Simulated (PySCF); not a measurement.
# C6O6W (W(CO)6): the cost of one run

Programs: PySCF 2.14.0, with routines of our own; each step states its level. All values are computed. Atoms count from 0.

1 further run of the same task is left out (for a basis unfit for spin-orbit shieldings).

## 1. The system as given

13 atoms, charge 0, multiplicity 1; geometry from: GFN2-xTB.

## 2. NMR shieldings: PBE0/x2c-SVPall-2c W:us-x2c-SVPall-2c in water, spin-free

The job: settings as JSON, then the geometry in Å.

```
{"job": {"xc": "PBE0", "basis": {"default": "x2c-SVPall-2c", "W": "us-x2c-SVPall-2c"}, "rel": "sf", "solvent": "water", "kind": "hnmr"}, "charge": 0, "multiplicity": 1}
W      0.000500    -0.000490    -0.000290
C     -0.010280    -0.003130     2.009990
O     -0.018110    -0.004550     3.146920
C      0.009800     0.003590    -2.010640
O      0.015880     0.007930    -3.147280
C      2.010990     0.008450     0.005920
O      3.147770     0.013510     0.007530
C     -2.009940    -0.009170    -0.007770
O     -3.146620    -0.014910    -0.011960
C     -0.009640     2.009920     0.002960
O     -0.017310     3.146580     0.005540
C      0.010810    -2.010480    -0.001370
O      0.016160    -3.147280     0.000450
```

Level: PBE0/x2c-SVPall-2c W:us-x2c-SVPall-2c GIAO NMR shielding, spin-free X2C, Gaussian nuclei, IEF-PCM water.

Started as:

```bash
$ OMP_NUM_THREADS=1 python heavy_run.py task.json out
```

This one command runs all jobs of the session in turn.

**Question.** How long does this first job take on 1 thread of Arm Neoverse V2, shared host, and how much memory does it need?

About 5.5 min, with a peak of 1.6 GiB.
